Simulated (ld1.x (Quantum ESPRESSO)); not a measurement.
# Pseudopotential generation for ruthenium: PAW, PBE

Aim: build the potential from the settings below, then test how well it stands in for the atom: other configurations, scattering, ghost states and the plane-wave cutoff that it needs.

The numbers are computed with ld1.x (Quantum ESPRESSO) 7.5 (PBE, scalar-relativistic, spin-unpolarised reference atom).

### Step 1. The design

The settings as typed:

```
element                 : ruthenium (Ru, Z = 44)
type                    : PAW
frozen core             : [Ar] 3d10
valence charge          : 16
reference configuration : 4s2 4p6 4d7 5s1 5p0
partial waves           : 4s (bound): rcut 1.30, rcutus 1.45 bohr; 5s (bound): rcut 1.30, rcutus 1.45 bohr; 4p (bound): rcut 1.50, rcutus 1.65 bohr; 5p (bound, empty): rcut 1.50, rcutus 1.65 bohr; 4d (bound): rcut 1.85, rcutus 2.15 bohr; 4d channel at 0.7 Ry: rcut 1.85, rcutus 2.15 bohr
local potential         : all-electron potential smoothed inside 2.05 bohr (lloc = -1)
core correction         : Bessel-smoothed model core, default radius (core density twice the valence density)
augmentation charge     : BG, radius 1.15 bohr
```

An earlier all-electron run gives the scale for the radii.

All-electron outer shells of the reference configuration (PBE, scalar-relativistic, ld1.x):

```csv
shell,level (eV),outermost node (bohr),outermost maximum (bohr)
3p,-447.22,0.16,0.36
3d,-273.12,–,0.30
4s,-76.37,0.48,0.92
4p,-46.42,0.49,0.98
4d,-5.20,0.48,1.21
5s,-4.24,1.24,2.73
5p,-0.91,1.41,3.97
```

### Step 2. The generation run

Input file Ru.in:

```
 &input
   title='Ru', zed=44., rel=1, dft='PBE', iswitch=3,
   config='[Kr] 4d7 5s1 5p0',
   nld=3, rlderiv=2.35, eminld=-8.0, emaxld=5.0, deld=0.04
 /
 &inputp
   pseudotype=3, lpaw=.true., tm=.true., lloc=-1, rcloc=2.05,
   nlcc=.true., new_core_ps=.true.,
   which_augfun='BG', rmatch_augfun=1.15,
   file_pseudopw='Ru.UPF', file_wfcaegen='ae.wfc', file_wfcncgen='nc.wfc', file_beta='beta', file_chi='chi', file_wfcusgen='us.wfc'
 /
6
4S  1  0   2.00   0.00  1.30  1.45  0.0
5S  2  0   1.00   0.00  1.30  1.45  0.0
4P  2  1   6.00   0.00  1.50  1.65  0.0
5P  3  1   0.00   0.00  1.50  1.65  0.0
4D  3  2   7.00   0.00  1.85  2.15  0.0
4D  3  2   0.00   0.70  1.85  2.15  0.0
 &test
   configts(1)='4s2 4p6 4d7 5s1 5p0'
 /
```

Started as:

```console
ld1.x < Ru.in > Ru.out
```

What the program wrote to Ru.out (without the banner and most projector matrices):

```text
     Program LD1 v.7.5
     --------------------------- All-electron run ----------------------------

     Ru
     scalar relativistic calculation

     atomic number is 44.00
     dft =PBE   lsd =0 sic =0 latt =0  beta=0.20 tr2=1.0E-14
     Exchange-correlation= PBE
                           (   1   4   3   4   0   0   0)
     mesh =1233 r(mesh) = 101.06970 a.u. xmin = -7.00 dx = 0.01250
     1 Ry =  13.60569312 eV, c = 137.03599908

     n l     nl                  e(Ry)          e(Ha)          e(eV)
     1 0     1S 1( 2.00)     -1612.3846      -806.1923    -21937.6096
     2 0     2S 1( 2.00)      -231.8268      -115.9134     -3154.1644
     2 1     2P 1( 6.00)      -207.6229      -103.8115     -2824.8535
     3 0     3S 1( 2.00)       -40.8245       -20.4122      -555.4456
     3 1     3P 1( 6.00)       -32.8704       -16.4352      -447.2241
     4 0     4S 1( 2.00)        -5.6131        -2.8066       -76.3706
     4 1     4P 1( 6.00)        -3.4115        -1.7057       -46.4157
     3 2     3D 1(10.00)       -20.0737       -10.0369      -273.1169
     4 2     4D 1( 7.00)        -0.3823        -0.1912        -5.2021
     5 0     5S 1( 1.00)        -0.3116        -0.1558        -4.2393
     5 1     5P 1( 0.00)        -0.0671        -0.0335        -0.9124

     final scf error:  6.1E-15 reached in  31 iterations

     Etot =   -9061.510603 Ry,   -4530.755302 Ha, -123288.132501 eV

     Ekin =    9370.519994 Ry,    4685.259997 Ha,  127492.419439 eV
     Encl =  -21859.366718 Ry,  -10929.683359 Ha, -297411.835423 eV
     Eh   =    3694.086781 Ry,    1847.043390 Ha,   50260.611109 eV
     Exc  =    -266.750660 Ry,    -133.375330 Ha,   -3629.327625 eV

     normalization and overlap integrals

     s(1S/1S) =  1.000000  <r> =   0.0334  <r2> =    0.0015  r(max) =   0.0216
     s(2S/2S) =  1.000000  <r> =   0.1457  <r2> =    0.0250  r(max) =   0.1229
     s(2P/2P) =  1.000000  <r> =   0.1270  <r2> =    0.0197  r(max) =   0.0981
     s(3S/3S) =  1.000000  <r> =   0.4027  <r2> =    0.1856  r(max) =   0.3600
     s(3P/3P) =  1.000000  <r> =   0.4030  <r2> =    0.1888  r(max) =   0.3555
     s(4S/4S) =  1.000000  <r> =   1.0189  <r2> =    1.1771  r(max) =   0.9193
     s(4P/4P) =  1.000000  <r> =   1.1285  <r2> =    1.4617  r(max) =   0.9785
     s(3D/3D) =  1.000000  <r> =   0.3841  <r2> =    0.1767  r(max) =   0.3022
     s(4D/4D) =  1.000000  <r> =   1.7020  <r2> =    3.6414  r(max) =   1.2102
     s(5S/5S) =  1.000000  <r> =   3.3894  <r2> =   13.3290  r(max) =   2.7273
     s(5P/5P) =  1.000000  <r> =   5.3169  <r2> =   33.9885  r(max) =   3.9682

     ------------------------ End of All-electron run ------------------------

     --------------------- Generating PAW atomic setup --------------------

      Generating local potential from pseudized AE potential:
      Matching radius rcloc =   2.0500

      Local pseudo, rcloc= 2.046 Estimated cut-off energy=     6.02 Ry

      Computing core charge for nlcc:

       r > 0.66 : true rho core
      Core charge pseudized with two Bessel functions
      Integrated core pseudo-charge :  16.36
      Wfc-us  4S rcutus= 1.442  Estimated cut-off energy=    25.51 Ry
      Wfc-us  5S rcutus= 1.442  Estimated cut-off energy=    48.58 Ry
      Wfc-us  4P rcutus= 1.634  Estimated cut-off energy=    31.40 Ry
      Wfc-us  5P rcutus= 1.634  Estimated cut-off energy=    55.67 Ry
      Wfc-us  4D rcutus= 2.151  Estimated cut-off energy=    25.18 Ry
      Wfc-us  4D rcutus= 2.151  Estimated cut-off energy=    39.24 Ry

     Required augmentation: BG   radius:    1.150000
     Message from routine us2paw:
     WARNING: using Bloechl style augmentation functions is not a good idea, as analytical overlap are not implemented in pwscf: use BESSEL or GAUSS instead.
     Message from routine us2paw:
     WARNING: using Bloechl style augmentation functions is not a good idea, as analytical overlap are not implemented in pwscf: use BESSEL or GAUSS instead.
     Message from routine us2paw:
     WARNING: using Bloechl style augmentation functions is not a good idea, as analytical overlap are not implemented in pwscf: use BESSEL or GAUSS instead.
     Message from routine us2paw:
     WARNING: using Bloechl style augmentation functions is not a good idea, as analytical overlap are not implemented in pwscf: use BESSEL or GAUSS instead.
     [... 1 repeated line left out ...]
     WARNING: using Bloechl style augmentation functions is not a good idea, as analytical overlap are not implemented in pwscf: use BESSEL or GAUSS instead.
     [... 1 repeated line left out ...]
     WARNING: using Bloechl style augmentation functions is not a good idea, as analytical overlap are not implemented in pwscf: use BESSEL or GAUSS instead.
     [... 1 repeated line left out ...]
     WARNING: using Bloechl style augmentation functions is not a good idea, as analytical overlap are not implemented in pwscf: use BESSEL or GAUSS instead.
     [... 1 repeated line left out ...]
     WARNING: using Bloechl style augmentation functions is not a good idea, as analytical overlap are not implemented in pwscf: use BESSEL or GAUSS instead.
     [... 1 repeated line left out ...]
     WARNING: using Bloechl style augmentation functions is not a good idea, as analytical overlap are not implemented in pwscf: use BESSEL or GAUSS instead.
     [... 1 repeated line left out ...]
     WARNING: using Bloechl style augmentation functions is not a good idea, as analytical overlap are not implemented in pwscf: use BESSEL or GAUSS instead.
     [... 1 repeated line left out ...]
     WARNING: using Bloechl style augmentation functions is not a good idea, as analytical overlap are not implemented in pwscf: use BESSEL or GAUSS instead.
     [... 1 repeated line left out ...]
     WARNING: using Bloechl style augmentation functions is not a good idea, as analytical overlap are not implemented in pwscf: use BESSEL or GAUSS instead.
     [... 1 repeated line left out ...]
     WARNING: using Bloechl style augmentation functions is not a good idea, as analytical overlap are not implemented in pwscf: use BESSEL or GAUSS instead.
     [... 1 repeated line left out ...]
     WARNING: using Bloechl style augmentation functions is not a good idea, as analytical overlap are not implemented in pwscf: use BESSEL or GAUSS instead.
     [... 1 repeated line left out ...]
     WARNING: using Bloechl style augmentation functions is not a good idea, as analytical overlap are not implemented in pwscf: use BESSEL or GAUSS instead.
     [... 1 repeated line left out ...]
     WARNING: using Bloechl style augmentation functions is not a good idea, as analytical overlap are not implemented in pwscf: use BESSEL or GAUSS instead.
     [... 1 repeated line left out ...]
     WARNING: using Bloechl style augmentation functions is not a good idea, as analytical overlap are not implemented in pwscf: use BESSEL or GAUSS instead.
     [... 1 repeated line left out ...]
     WARNING: using Bloechl style augmentation functions is not a good idea, as analytical overlap are not implemented in pwscf: use BESSEL or GAUSS instead.
     [... 1 repeated line left out ...]
     WARNING: using Bloechl style augmentation functions is not a good idea, as analytical overlap are not implemented in pwscf: use BESSEL or GAUSS instead.
     [... 1 repeated line left out ...]
     WARNING: using Bloechl style augmentation functions is not a good idea, as analytical overlap are not implemented in pwscf: use BESSEL or GAUSS instead.
     [... 1 repeated line left out ...]
     WARNING: using Bloechl style augmentation functions is not a good idea, as analytical overlap are not implemented in pwscf: use BESSEL or GAUSS instead.
     [... 1 repeated line left out ...]
     WARNING: using Bloechl style augmentation functions is not a good idea, as analytical overlap are not implemented in pwscf: use BESSEL or GAUSS instead.
     [... 1 repeated line left out ...]
     WARNING: using Bloechl style augmentation functions is not a good idea, as analytical overlap are not implemented in pwscf: use BESSEL or GAUSS instead.
     [... 1 repeated line left out ...]
     WARNING: using Bloechl style augmentation functions is not a good idea, as analytical overlap are not implemented in pwscf: use BESSEL or GAUSS instead.
     [... 1 repeated line left out ...]
     WARNING: using Bloechl style augmentation functions is not a good idea, as analytical overlap are not implemented in pwscf: use BESSEL or GAUSS instead.
     [... 1 repeated line left out ...]
     WARNING: using Bloechl style augmentation functions is not a good idea, as analytical overlap are not implemented in pwscf: use BESSEL or GAUSS instead.
     Gaussians generated with zeta:    23.396148

     Estimated PAW energy = -430.996978 Ryd

     The PAW screened D coefficients
     2.40980     0.81617     0.00000     0.00000     0.00000     0.00000
     0.81617     0.21148     0.00000     0.00000     0.00000     0.00000
     0.00000     0.00000    -2.09054    -0.27803     0.00000     0.00000
     0.00000     0.00000    -0.27803    -0.10125     0.00000     0.00000
     0.00000     0.00000     0.00000     0.00000    -0.77112    -0.48117
     0.00000     0.00000     0.00000     0.00000    -0.48117    -0.42132

     The PAW descreened D coefficients (US)
    -3.63451    -1.07814     0.00000     0.00000     0.00000     0.00000
    -1.07814    -0.39560     0.00000     0.00000     0.00000     0.00000
     0.00000     0.00000    -1.79368    -0.66895     0.00000     0.00000
     0.00000     0.00000    -0.66895    -0.26977     0.00000     0.00000
     0.00000     0.00000     0.00000     0.00000     2.35981     1.19579
     0.00000     0.00000     0.00000     0.00000     1.19579     0.39822

     ------------------- End of pseudopotential generation -------------------

     [... the all-electron block is printed once more ...]


     Computing logarithmic derivative in   2.36217
     Computing logarithmic derivative in   2.36217
     Computing the partial wave expansion
     R is outside the sphere for l=    0 j= 0.00
     R is outside the sphere for l=    0 j= 0.00
     R is outside the sphere for l=    1 j= 0.00
     R is outside the sphere for l=    1 j= 0.00
     R is outside the sphere for l=    2 j= 0.00
     R is outside the sphere for l=    2 j= 0.00

     ---------------------- Testing the pseudopotential ----------------------

     Ru
     scalar relativistic calculation

     atomic number is 44.00   valence charge is 16.00
     dft = SLA  PW   PBX  PBC   lsd =0 sic =0 latt =0  beta=0.20 tr2=1.0E-14
     mesh =1233 r(mesh) = 101.06970 xmin = -7.00 dx = 0.01250

     n l     nl             e AE (Ry)        e PS (Ry)    De AE-PS (Ry)
     1 0     4S   1( 2.00)       -5.61314       -5.61313       -0.00000
     2 1     4P   1( 6.00)       -3.41149       -3.41148       -0.00001
     3 2     4D   1( 7.00)       -0.38235       -0.38234       -0.00001
     2 0     5S   1( 1.00)       -0.31159       -0.31159        0.00000
     3 1     5P   1( 0.00)       -0.06706       -0.06706       -0.00000

     eps = 2.4E-15  iter =  9

     Etot =   -9061.510603 Ry,   -4530.755302 Ha, -123288.132501 eV
     Etotps =  -430.996978 Ry,    -215.498489 Ha,   -5864.012616 eV

     Ekin =     260.754594 Ry,     130.377297 Ha,    3547.746986 eV
     Encl =    -586.311682 Ry,    -293.155841 Ha,   -7977.176816 eV
     Ehrt =     161.310884 Ry,      80.655442 Ha,    2194.746384 eV
     Ecxc =    -266.750774 Ry,    -133.375387 Ha,   -3629.329170 eV
     (Ecc =     -69.056373 Ry,     -34.528187 Ha,    -939.559823 eV)

     ---------------------- End of pseudopotential test ----------------------
```

Wall time 1.1 s (1 thread of Neoverse-V2, shared host). This counts the later configuration tests of the new file too.

All-electron and pseudo partial waves u(r) = r·R(r), from the program's wave files:

```csv
r (bohr),4s AE,4s PS,5s AE,5s PS
0.108,0.3966,0.3482,-0.1068,-0.1265
0.215,-0.3455,0.6696,0.0956,-0.2391
0.322,-0.6223,0.9466,0.1636,-0.3285
0.430,-0.2552,1.1648,0.0529,-0.3877
0.538,0.2922,1.3117,-0.1003,-0.4122
0.645,0.7417,1.3844,-0.2133,-0.4032
0.752,1.0211,1.3891,-0.2647,-0.3651
0.860,1.1427,1.3352,-0.2588,-0.3034
0.968,1.1450,1.2372,-0.2099,-0.2252
1.075,1.0731,1.1125,-0.1350,-0.1380
1.182,0.9623,0.9758,-0.0468,-0.0464
1.290,0.8354,0.8381,0.0461,0.0465
1.398,0.7090,0.7091,0.1364,0.1364
1.505,0.5927,0.5927,0.2195,0.2195
1.612,0.4892,0.4892,0.2942,0.2942
1.720,0.3992,0.3992,0.3603,0.3603
1.828,0.3232,0.3232,0.4169,0.4169
1.935,0.2607,0.2607,0.4639,0.4639
2.042,0.2091,0.2091,0.5026,0.5026
2.150,0.1668,0.1668,0.5339,0.5339
2.258,0.1326,0.1326,0.5581,0.5581
2.365,0.1053,0.1053,0.5759,0.5759
2.472,0.0835,0.0835,0.5883,0.5883
2.580,0.0659,0.0659,0.5960,0.5960
2.688,0.0519,0.0519,0.5995,0.5995
2.795,0.0409,0.0409,0.5994,0.5994
```

### Step 3. Testing the new file in other configurations

Input file Ru.test.in:

```
 &input
   title='Ru', zed=44., rel=1, dft='PBE', iswitch=2,
   config='[Kr] 4d7 5s1 5p0'
 /
 &test
   file_pseudo='Ru.UPF', nconf=8,
   configts(1)='4s2 4p6 4d7 5s1 5p0',
   configts(2)='4s2 4p6 4d7 5s0 5p0',
   configts(3)='4s2 4p6 4d6 5s0 5p0',
   configts(4)='4s2 4p6 4d5 5s0 5p0',
   configts(5)='4s1 4p6 4d7 5s1 5p0',
   configts(6)='4s2 4p6 4d7.5 5s0.5 5p0',
   configts(7)='4s2 4p6 4d6 5s1 5p1',
   configts(8)='4s2 4p6 4d6 5s1 5p0'
 /
```

Started as:

```console
ld1.x < Ru.test.in > Ru.test.out
```

Ru.test.out, the pseudopotential blocks, shortened:

```text
     ---------------------- Testing the pseudopotential ----------------------

     Ru
     scalar relativistic calculation

     atomic number is 44.00   valence charge is 16.00
     dft =SLA  PW   PBX  PBC   lsd =0 sic =0 latt =0  beta=0.20 tr2=1.0E-14
     mesh =1233 r(mesh) = 101.06970 xmin = -7.00 dx = 0.01250

     n l     nl             e AE (Ry)        e PS (Ry)    De AE-PS (Ry)
     1 0     4S   1( 2.00)       -5.61314       -5.61313       -0.00000
     2 1     4P   1( 6.00)       -3.41149       -3.41148       -0.00001
     3 2     4D   1( 7.00)       -0.38235       -0.38234       -0.00001
     2 0     5S   1( 1.00)       -0.31159       -0.31159        0.00000
     3 1     5P   1( 0.00)       -0.06706       -0.06706       -0.00000

     eps = 2.6E-15  iter =  9

     Etot =   -9061.510603 Ry,   -4530.755302 Ha, -123288.132501 eV
     Etotps =  -430.996978 Ry,    -215.498489 Ha,   -5864.012616 eV

     Ekin =     260.754594 Ry,     130.377297 Ha,    3547.746987 eV
     Encl =    -586.311682 Ry,    -293.155841 Ha,   -7977.176818 eV
     Ehrt =     161.310884 Ry,      80.655442 Ha,    2194.746384 eV
     Ecxc =    -266.750774 Ry,    -133.375387 Ha,   -3629.329170 eV
     (Ecc =     -69.056373 Ry,     -34.528187 Ha,    -939.559823 eV)

     ---------------------- End of pseudopotential test ----------------------

     ---------------------- Testing the pseudopotential ----------------------

     Ru
     [...]
     n l     nl             e AE (Ry)        e PS (Ry)    De AE-PS (Ry)
     1 0     4S   1( 2.00)       -6.15718       -6.13245       -0.02473  !
     2 1     4P   1( 6.00)       -3.95809       -3.95276       -0.00532  !
     3 2     4D   1( 7.00)       -0.92189       -0.92890        0.00701  !
     2 0     5S   1( 0.00)       -0.77142       -0.76601       -0.00541  !
     3 1     5P   1( 0.00)       -0.44984       -0.44606       -0.00378

     eps = 4.3E-15  iter = 18

     Etot =   -9060.974636 Ry,   -4530.487318 Ha, -123280.840289 eV
     Etotps =  -430.463514 Ry,    -215.231757 Ha,   -5856.754469 eV
     dEtot_ae =       0.535968 Ry
     dEtot_ps =       0.533464 Ry,   Delta E=       0.002504 Ry

     [...]
     ---------------------- End of pseudopotential test ----------------------
```

6 tests gave no usable energy difference (4s2 4p6 4d6 5s0 5p0; 4s2 4p6 4d5 5s0 5p0; 4s1 4p6 4d7 5s1 5p0; 4s2 4p6 4d7.5 5s0.5 5p0; others); the test run stopped with "negative rho".

Energies count from the reference configuration 4s2 4p6 4d7 5s1 5p0; the error is all-electron less pseudo.

```csv
valence configuration,charge,ΔE all-electron (eV),error AE − PS (meV)
4s2 4p6 4d7 5s0 5p0,+1,7.292,+34
```

### Step 4. Logarithmic derivatives

Taken from the files of the generation run. The phase is arctan(r·u′/u) with u = r·R, unwrapped, with energies in Ry. A pole is an energy at which the radial function vanishes at the test radius. The pseudo phase is shifted by a multiple of π to meet the all-electron one at the reference energy. Levels narrower than the energy grid can be missing from the poles. Left out: s, where the overlap operator is not positive , so their phases aren't trusted. The last column is the largest difference on the grid between −1 and +1 Ry.

```tsv
channel	radius (bohr)	reference (Ry)	poles AE	poles PS	window around the reference with phases within 0.05 rad (Ry)	largest difference near zero (rad)
p	2.36	-0.07	-3.28	-3.28	the whole range	0.001
d	2.36	-0.38	0.21	0.21	the whole range	0.000
```

Phases (rad) along the scan:

```csv
E (Ry),p AE,p PS,d AE,d PS
-8.00,1.411,1.411,1.421,1.421
-7.52,1.405,1.405,1.416,1.416
-7.04,1.398,1.398,1.411,1.411
-6.56,1.390,1.390,1.405,1.405
-6.08,1.380,1.380,1.398,1.398
-5.60,1.368,1.368,1.390,1.390
-5.12,1.352,1.352,1.382,1.382
-4.64,1.328,1.328,1.371,1.371
-4.16,1.281,1.281,1.359,1.359
-3.68,1.023,1.023,1.345,1.344
-3.20,-1.631,-1.631,1.326,1.326
-2.72,-1.751,-1.751,1.300,1.300
-2.24,-1.800,-1.800,1.264,1.264
-1.76,-1.841,-1.841,1.204,1.204
-1.28,-1.887,-1.888,1.079,1.079
-0.80,-1.949,-1.949,0.608,0.608
-0.32,-2.040,-2.040,-1.117,-1.117
0.16,-2.195,-2.195,-1.552,-1.551
0.64,-2.503,-2.503,-1.688,-1.688
1.12,-3.139,-3.140,-1.776,-1.776
1.60,-3.858,-3.860,-1.863,-1.863
2.08,-4.237,-4.239,-1.977,-1.978
2.56,-4.421,-4.422,-2.169,-2.171
3.04,-4.524,-4.526,-2.579,-2.588
3.52,-4.591,-4.593,-3.389,-3.411
4.00,-4.639,-4.641,-4.035,-4.051
4.48,-4.675,-4.678,-4.320,-4.330
4.96,-4.706,-4.709,-4.460,-4.468
```

### Step 5. Cutoff and ghost test in a Bessel basis

A separate test, outside the generator: the pseudo-atom's Hamiltonian at the reference potential is diagonalised in spherical Bessel functions j_l(qr) that vanish at 20 bohr, with q² up to the cutoff.

No cutoffs are read. The overlap operator is not positive in s (lowest eigenvalue -0.014), so the test is not defined there. The ghost test is not conclusive.

### Step 6. Results

| quantity | value |
| --- | --- |
| cutoffs | not determined |
| bound ghosts | not determined |
| largest test error (AE − PS) | +34 meV, for 4s2 4p6 4d7 5s0 5p0 (6 tests unsolved) |
| largest phase difference near zero energy, channels read | 0.001 rad |
| lowest eigenvalue of the overlap (Bessel basis) | -0.014 (s) |

The overlap operator is not positive definite in s, so a plane-wave run would break down once the basis is large enough. By total energies transferability is fair where solved: the largest error is 34 meV on 7.3 eV, for 4s2 4p6 4d7 5s0 5p0. The test run broke off, so later configurations gave nothing; the verdict rests on few tests. No cutoffs are read. Ghosts could not be judged. Near zero energy the phases of the channels with partial waves that could be evaluated agree within 0.001 rad. These are tests on the free atom; a crystal test is still owed.
